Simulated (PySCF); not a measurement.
# CH₈B₂SSi: core binding energies at several levels of theory, part 2 of 4

PySCF 2.14.0. Atoms count from 0. The steps go on from the part before.

## (5) Core holes by ΔSCF: PBE0, X2C

What the job is given:

```
{"job": {"kind": "xps", "xc": "PBE0"}, "charge": 0, "multiplicity": 1}
B     -1.720508     0.959192     0.349396
C     -1.092526    -0.463245     0.388446
B     -0.578747    -0.675129    -1.079686
S      1.111031    -0.496299    -1.659469
Si     2.236588     0.006341     0.122213
H     -2.781829     1.143696    -0.200967
H     -1.138452     1.909139     0.820853
H     -1.898058    -1.208403     0.514960
H     -0.311678    -0.579651     1.154007
H     -1.349537    -0.945464    -1.969546
H      2.225416    -1.128295     1.091229
H      3.629801     0.257954    -0.341062
H      1.685635     1.228909     0.773626
```

Method: delta-SCF UKS PBE0, pcX-2 on the ionised atom, pcseg-1 elsewhere, spin-free X2C.

Log:

```text
ground state, core basis on atom 0 (B), 149 functions
  cycle   1  E = -781.41791211  |g| = 3.14e-01
  cycle   2  E = -781.41866550  |g| = 3.15e-01
  cycle   3  E = -781.44771341  |g| = 2.47e-02
  cycle   4  E = -781.44783363  |g| = 1.50e-02
  cycle   5  E = -781.44790614  |g| = 2.92e-03
  cycle   6  E = -781.44790828  |g| = 7.15e-04
  cycle   7  E = -781.44790985  |g| = 1.11e-04
  E(ground) = -781.44753848 Eh
hole in B 1s of atom 0
  cycle   1  E = -773.83517027  |g| = 1.16e+00
  cycle   2  E = -772.25075755  |g| = 1.74e+00
  cycle   3  E = -774.04859188  |g| = 5.08e-01
  cycle   4  E = -774.23142643  |g| = 1.74e-01
  cycle   5  E = -774.24672404  |g| = 1.01e-01
  cycle   6  E = -774.25336876  |g| = 2.95e-02
  cycle   7  E = -774.25408440  |g| = 1.34e-02
  cycle   8  E = -774.25434621  |g| = 7.12e-03
  cycle   9  E = -774.25456790  |g| = 5.22e-03
  cycle  10  E = -774.25468682  |g| = 3.47e-03
  cycle  11  E = -774.25469894  |g| = 1.49e-03
  cycle  12  E = -774.25470188  |g| = 4.82e-04
  E(ion) = -774.25428139 Eh   <S^2> = 0.9114   hole on atom = 1.000   binding energy = 195.738 eV
ground state, core basis on atom 1 (C), 149 functions
  cycle   1  E = -781.45415998  |g| = 5.73e-02
  cycle   2  E = -781.45415366  |g| = 9.66e-03
  cycle   3  E = -781.45414131  |g| = 1.17e-02
  cycle   4  E = -781.45417827  |g| = 7.68e-04
  cycle   5  E = -781.45417793  |g| = 8.57e-05
  E(ground) = -781.45378059 Eh
hole in C 1s of atom 1
  cycle   1  E = -770.24545066  |g| = 1.52e+00
  cycle   2  E = -769.79631398  |g| = 1.64e+00
  cycle   3  E = -770.75553666  |g| = 3.13e-01
  cycle   4  E = -770.78190840  |g| = 2.02e-01
  cycle   5  E = -770.80983799  |g| = 2.76e-02
  cycle   6  E = -770.81026514  |g| = 4.76e-03
  cycle   7  E = -770.81028183  |g| = 2.09e-03
  cycle   8  E = -770.81028588  |g| = 6.42e-04
  cycle   9  E = -770.81028572  |g| = 2.25e-04
  E(ion) = -770.80981999 Eh   <S^2> = 0.7618   hole on atom = 1.000   binding energy = 289.637 eV
ground state, core basis on atom 2 (B), 149 functions
  cycle   1  E = -781.44935658  |g| = 4.65e-02
  cycle   2  E = -781.44933745  |g| = 1.72e-02
  cycle   3  E = -781.44936154  |g| = 1.46e-02
  cycle   4  E = -781.44942770  |g| = 1.57e-03
  cycle   5  E = -781.44942765  |g| = 1.77e-04
  E(ground) = -781.44932366 Eh
hole in B 1s of atom 2
  cycle   1  E = -773.81615747  |g| = 1.18e+00
  cycle   2  E = -772.50583022  |g| = 1.82e+00
  cycle   3  E = -774.14256985  |g| = 4.00e-01
  cycle   4  E = -774.21186871  |g| = 2.52e-01
  cycle   5  E = -774.25214790  |g| = 6.37e-02
  cycle   6  E = -774.25503900  |g| = 1.63e-02
  cycle   7  E = -774.25530416  |g| = 7.78e-03
  cycle   8  E = -774.25544566  |g| = 4.74e-03
  cycle   9  E = -774.25558871  |g| = 2.98e-03
  cycle  10  E = -774.25565303  |g| = 1.38e-03
  cycle  11  E = -774.25565612  |g| = 5.91e-04
  cycle  12  E = -774.25565533  |g| = 9.89e-05
  E(ion) = -774.25550155 Eh   <S^2> = 0.8381   hole on atom = 1.000   binding energy = 195.754 eV
ground state, core basis on atom 3 (S), 160 functions
  cycle   1  E = -781.59014054  |g| = 2.76e-01
  cycle   2  E = -781.59022802  |g| = 2.68e-02
  cycle   3  E = -781.59022720  |g| = 1.85e-02
  cycle   4  E = -781.59028927  |g| = 4.62e-03
  cycle   5  E = -781.59029815  |g| = 9.70e-04
  cycle   6  E = -781.59029854  |g| = 7.22e-05
  E(ground) = -781.59020340 Eh
hole in S 1s of atom 3
  cycle   1  E = -689.45369835  |g| = 5.13e+00
  cycle   2  E = -689.93051262  |g| = 2.04e+00
  cycle   3  E = -690.41454284  |g| = 7.11e-01
  cycle   4  E = -690.64192682  |g| = 2.28e-01
  cycle   5  E = -690.66991048  |g| = 5.90e-02
  cycle   6  E = -690.67167315  |g| = 1.10e-02
  cycle   7  E = -690.67173871  |g| = 2.14e-03
  cycle   8  E = -690.67174076  |g| = 4.21e-04
  E(ion) = -690.67162683 Eh   <S^2> = 0.7516   hole on atom = 1.000   binding energy = 2474.020 eV
hole in S 2p of atom 3
  cycle   1  E = -774.93763053  |g| = 1.52e+00
  cycle   2  E = -774.96115109  |g| = 1.15e+00
  cycle   3  E = -775.35921206  |g| = 1.79e-01
  cycle   4  E = -775.37550213  |g| = 8.52e-02
  cycle   5  E = -775.37936675  |g| = 2.29e-02
  cycle   6  E = -775.37964918  |g| = 1.23e-03
  cycle   7  E = -775.37965089  |g| = 8.92e-04
  cycle   8  E = -775.37965090  |g| = 2.26e-04
  E(ion) = -775.37955166 Eh   <S^2> = 0.7530   hole on atom = 1.001   binding energy = 169.000 eV
  2p3/2 = 168.536 eV   2p1/2 = 169.753 eV
ground state, core basis on atom 4 (Si), 160 functions
  cycle   1  E = -781.52041714  |g| = 2.08e-01
  cycle   2  E = -781.52046564  |g| = 2.72e-02
  cycle   3  E = -781.52046636  |g| = 2.11e-02
  cycle   4  E = -781.52057746  |g| = 3.30e-03
  cycle   5  E = -781.52058128  |g| = 2.50e-04
  E(ground) = -781.52028021 Eh
hole in Si 1s of atom 4
  cycle   1  E = -712.63473275  |g| = 4.38e+00
  cycle   2  E = -712.92002354  |g| = 1.96e+00
  cycle   3  E = -713.44125651  |g| = 6.56e-01
  cycle   4  E = -713.67387688  |g| = 2.55e-01
  cycle   5  E = -713.71845168  |g| = 4.69e-02
  cycle   6  E = -713.71973983  |g| = 1.63e-02
  cycle   7  E = -713.71990870  |g| = 3.43e-03
  cycle   8  E = -713.71991491  |g| = 8.67e-04
  cycle   9  E = -713.71991603  |g| = 2.99e-04
  E(ion) = -713.71972820 Eh   <S^2> = 0.7521   hole on atom = 1.000   binding energy = 1844.947 eV
hole in Si 2p of atom 4
  cycle   1  E = -777.24528639  |g| = 1.22e+00
  cycle   2  E = -777.18973793  |g| = 1.01e+00
  cycle   3  E = -777.53959127  |g| = 2.35e-01
  cycle   4  E = -777.57665836  |g| = 6.99e-02
  cycle   5  E = -777.57989875  |g| = 1.90e-02
  cycle   6  E = -777.58013333  |g| = 3.64e-03
  cycle   7  E = -777.58014031  |g| = 9.44e-04
  cycle   8  E = -777.58014220  |g| = 5.29e-04
  cycle   9  E = -777.58014254  |g| = 1.85e-04
  E(ion) = -777.57991719 Eh   <S^2> = 0.7542   hole on atom = 1.002   binding energy = 107.223 eV
  2p3/2 = 106.981 eV   2p1/2 = 107.598 eV
```

Run time: 46 s. Hardware: 1 thread of Arm Neoverse V1, shared host; peak memory 0.63 GiB.

The holes in one table. −ε is the ground-state orbital energy:

```
       hole  stands for               environment  ΔSCF (eV; 2p as the shell's mean)  −ε (eV)   ⟨S²⟩
  B1s on B0          B0    boron bonded to C, 2 H                  195.74 (doubtful)    185.1  0.911
  C1s on C1          C1     sp3 CH2 bonded to 2 B                             289.64    278.0  0.762
  B1s on B2          B2   boron bonded to C, S, H                             195.75    185.6  0.838
  S1s on S3          S3    sulfur bonded to B, Si                            2474.02   2429.8  0.752
  S2p on S3          S3    sulfur bonded to B, Si                             168.94    161.6  0.753
Si1s on Si4         Si4  silicon bonded to S, 3 H                            1844.95   1807.4  0.752
Si2p on Si4         Si4  silicon bonded to S, 3 H                             107.19    100.3  0.754
```

Doubtful: the ion did not converge, its hole moved, or its ⟨S²⟩ is well above 0.75.

With the spin-orbit splitting: S3 2p3/2 168.54, 2p1/2 169.75 eV; Si4 2p3/2 106.98, 2p1/2 107.60 eV. The table gives each 2p level as the mean over the whole 2p shell (two parts 2p3/2, one part 2p1/2), which differs a little from the single hole in the log.

## (6) X-ray photoelectron lines: PBE, X2C

Same as in step 5 but for these lines:

```diff
@@ -1,2 +1,2 @@
-{"job": {"kind": "xps", "xc": "PBE0"}, "charge": 0, "multiplicity": 1}
+{"job": {"kind": "xps", "xc": "PBE"}, "charge": 0, "multiplicity": 1}
 B     -1.720508     0.959192     0.349396
```

With the program's defaults for keys left out, this is: delta-SCF UKS PBE, pcX-2 on the ionised atom, pcseg-1 elsewhere, spin-free X2C.

Log:

```text
ground state, core basis on atom 0 (B), 149 functions
  cycle   1  E = -781.30719561  |g| = 4.30e-01
  cycle   2  E = -781.23728253  |g| = 6.43e-01
  cycle   3  E = -781.36194155  |g| = 8.08e-02
  cycle   4  E = -781.36346634  |g| = 4.86e-02
  cycle   5  E = -781.36429435  |g| = 5.99e-03
  cycle   6  E = -781.36430698  |g| = 2.37e-03
  cycle   7  E = -781.36430809  |g| = 4.44e-04
  E(ground) = -781.36382552 Eh
hole in B 1s of atom 0
  cycle   1  E = -773.76322125  |g| = 1.16e+00
  cycle   2  E = -771.66976996  |g| = 2.03e+00
  cycle   3  E = -773.96225368  |g| = 5.29e-01
  cycle   4  E = -773.63063780  |g| = 7.61e-01
  cycle   5  E = -774.16819634  |g| = 1.51e-01
  cycle   6  E = -774.17099215  |g| = 1.61e-01
  cycle   7  E = -774.18705052  |g| = 8.67e-02
  cycle   8  E = -774.19254658  |g| = 3.70e-02
  cycle   9  E = -774.19371023  |g| = 1.29e-02
  cycle  10  E = -774.19384411  |g| = 1.93e-03
  cycle  11  E = -774.19384859  |g| = 1.40e-03
  cycle  12  E = -774.19385006  |g| = 8.39e-04
  cycle  13  E = -774.19385062  |g| = 2.45e-04
  E(ion) = -774.19330493 Eh   <S^2> = 0.9388   hole on atom = 1.000   binding energy = 195.120 eV
ground state, core basis on atom 1 (C), 149 functions
  cycle   1  E = -781.37022096  |g| = 7.17e-02
  cycle   2  E = -781.37016010  |g| = 1.86e-02
  cycle   3  E = -781.37000144  |g| = 2.96e-02
  cycle   4  E = -781.37025175  |g| = 3.58e-03
  cycle   5  E = -781.37025401  |g| = 4.37e-04
  E(ground) = -781.36974544 Eh
hole in C 1s of atom 1
  cycle   1  E = -770.17124378  |g| = 1.53e+00
  cycle   2  E = -768.78634927  |g| = 2.18e+00
  cycle   3  E = -770.56037221  |g| = 5.07e-01
  cycle   4  E = -770.49609066  |g| = 5.75e-01
  cycle   5  E = -770.73627137  |g| = 7.22e-02
  cycle   6  E = -770.73911478  |g| = 1.94e-02
  cycle   7  E = -770.73935358  |g| = 8.79e-03
  cycle   8  E = -770.73941015  |g| = 1.74e-03
  cycle   9  E = -770.73941305  |g| = 3.79e-04
  E(ion) = -770.73881867 Eh   <S^2> = 0.7599   hole on atom = 1.000   binding energy = 289.282 eV
ground state, core basis on atom 2 (B), 149 functions
  cycle   1  E = -781.36509637  |g| = 5.70e-02
  cycle   2  E = -781.36492969  |g| = 2.75e-02
  cycle   3  E = -781.36478576  |g| = 3.41e-02
  cycle   4  E = -781.36517353  |g| = 5.32e-03
  cycle   5  E = -781.36517954  |g| = 6.35e-04
  cycle   6  E = -781.36518228  |g| = 1.50e-04
  E(ground) = -781.36504684 Eh
hole in B 1s of atom 2
  cycle   1  E = -773.74494659  |g| = 1.19e+00
  cycle   2  E = -771.31858032  |g| = 2.27e+00
  cycle   3  E = -774.05612932  |g| = 4.12e-01
  cycle   4  E = -774.03998519  |g| = 4.59e-01
  cycle   5  E = -774.16108530  |g| = 1.92e-01
  cycle   6  E = -774.18942506  |g| = 4.06e-02
  cycle   7  E = -774.19039948  |g| = 1.92e-02
  cycle   8  E = -774.19063888  |g| = 4.77e-03
  cycle   9  E = -774.19065733  |g| = 2.58e-03
  cycle  10  E = -774.19066838  |g| = 8.29e-04
  cycle  11  E = -774.19067125  |g| = 3.22e-04
  E(ion) = -774.19047198 Eh   <S^2> = 0.8077   hole on atom = 1.000   binding energy = 195.230 eV
ground state, core basis on atom 3 (S), 160 functions
  cycle   1  E = -781.50682192  |g| = 3.53e-01
  cycle   2  E = -781.50687389  |g| = 4.29e-02
  cycle   3  E = -781.50674911  |g| = 3.80e-02
  cycle   4  E = -781.50705079  |g| = 9.92e-03
  cycle   5  E = -781.50708295  |g| = 3.64e-03
  cycle   6  E = -781.50708541  |g| = 5.05e-04
  cycle   7  E = -781.50708536  |g| = 1.71e-04
  E(ground) = -781.50692826 Eh
hole in S 1s of atom 3
  cycle   1  E = -689.40847796  |g| = 5.18e+00
  cycle   2  E = -687.06782617  |g| = 2.96e+00
  cycle   3  E = -674.70493394  |g| = 3.18e+00
  cycle   4  E = -690.52154141  |g| = 3.75e-01
  cycle   5  E = -690.55726558  |g| = 3.60e-01
  cycle   6  E = -690.63200330  |g| = 8.13e-02
  cycle   7  E = -690.63516174  |g| = 3.46e-02
  cycle   8  E = -690.63584799  |g| = 6.67e-03
  cycle   9  E = -690.63587516  |g| = 1.56e-03
  cycle  10  E = -690.63587669  |g| = 6.23e-04
  cycle  11  E = -690.63587650  |g| = 1.37e-04
  E(ion) = -690.63570705 Eh   <S^2> = 0.7512   hole on atom = 1.000   binding energy = 2472.732 eV
hole in S 2p of atom 3
  cycle   1  E = -774.86287630  |g| = 1.53e+00
  cycle   2  E = -773.58256794  |g| = 1.83e+00
  cycle   3  E = -774.99475449  |g| = 6.34e-01
  cycle   4  E = -775.29444422  |g| = 1.56e-01
  cycle   5  E = -775.30320518  |g| = 9.31e-02
  cycle   6  E = -775.30811626  |g| = 1.96e-02
  cycle   7  E = -775.30832023  |g| = 5.97e-03
  cycle   8  E = -775.30834063  |g| = 1.97e-03
  cycle   9  E = -775.30834284  |g| = 7.12e-04
  cycle  10  E = -775.30834383  |g| = 1.81e-04
  E(ion) = -775.30819119 Eh   <S^2> = 0.7518   hole on atom = 1.001   binding energy = 168.676 eV
  2p3/2 = 168.196 eV   2p1/2 = 169.425 eV
ground state, core basis on atom 4 (Si), 160 functions
  cycle   1  E = -781.43694630  |g| = 2.67e-01
  cycle   2  E = -781.43689660  |g| = 4.34e-02
  cycle   3  E = -781.43662413  |g| = 4.46e-02
  cycle   4  E = -781.43711684  |g| = 1.26e-02
  cycle   5  E = -781.43717137  |g| = 2.54e-03
  cycle   6  E = -781.43717152  |g| = 4.49e-04
  E(ground) = -781.43677609 Eh
hole in Si 1s of atom 4
  cycle   1  E = -712.58442561  |g| = 4.42e+00
  cycle   2  E = -710.60082818  |g| = 2.93e+00
  cycle   3  E = -706.15207930  |g| = 2.21e+00
  cycle   4  E = -709.40031686  |g| = 2.15e+00
  cycle   5  E = -713.56540920  |g| = 4.08e-01
  cycle   6  E = -713.53350846  |g| = 4.73e-01
  cycle   7  E = -713.66895915  |g| = 1.12e-01
  cycle   8  E = -713.67624907  |g| = 6.18e-02
  cycle   9  E = -713.67878941  |g| = 2.31e-02
  cycle  10  E = -713.67915346  |g| = 6.28e-03
  cycle  11  E = -713.67917752  |g| = 1.96e-03
  cycle  12  E = -713.67918140  |g| = 4.51e-04
  E(ion) = -713.67893653 Eh   <S^2> = 0.7516   hole on atom = 1.000   binding energy = 1843.785 eV
hole in Si 2p of atom 4
  cycle   1  E = -777.17053274  |g| = 1.23e+00
  cycle   2  E = -776.28314002  |g| = 1.59e+00
  cycle   3  E = -777.34002045  |g| = 4.53e-01
  cycle   4  E = -777.47774373  |g| = 2.13e-01
  cycle   5  E = -777.50349099  |g| = 9.13e-02
  cycle   6  E = -777.50865044  |g| = 2.12e-02
  cycle   7  E = -777.50895449  |g| = 6.79e-03
  cycle   8  E = -777.50898254  |g| = 3.04e-03
  cycle   9  E = -777.50898778  |g| = 6.16e-04
  cycle  10  E = -777.50898878  |g| = 2.08e-04
  E(ion) = -777.50869432 Eh   <S^2> = 0.7525   hole on atom = 1.002   binding energy = 106.889 eV
  2p3/2 = 106.636 eV   2p1/2 = 107.261 eV
```

Run time: 25 s. Hardware: 1 thread of Arm Neoverse V1, shared host; peak memory 0.55 GiB.

The holes in one table. −ε is the ground-state orbital energy:

```
       hole  stands for               environment  ΔSCF (eV; 2p as the shell's mean)  −ε (eV)   ⟨S²⟩
  B1s on B0          B0    boron bonded to C, 2 H                  195.12 (doubtful)    177.5  0.939
  C1s on C1          C1     sp3 CH2 bonded to 2 B                             289.28    268.9  0.760
  B1s on B2          B2   boron bonded to C, S, H                             195.23    178.0  0.808
  S1s on S3          S3    sulfur bonded to B, Si                            2472.73   2403.1  0.751
  S2p on S3          S3    sulfur bonded to B, Si                             168.61    154.9  0.752
Si1s on Si4         Si4  silicon bonded to S, 3 H                            1843.78   1784.3  0.752
Si2p on Si4         Si4  silicon bonded to S, 3 H                             106.84     94.8  0.752
```

Doubtful: the ion did not converge, its hole moved, or its ⟨S²⟩ is well above 0.75.

With the spin-orbit splitting: S3 2p3/2 168.20, 2p1/2 169.42 eV; Si4 2p3/2 106.64, 2p1/2 107.26 eV. The table gives each 2p level as the mean over the whole 2p shell (two parts 2p3/2, one part 2p1/2), which differs a little from the single hole in the log.

(Part 2 of 4 ends here.)
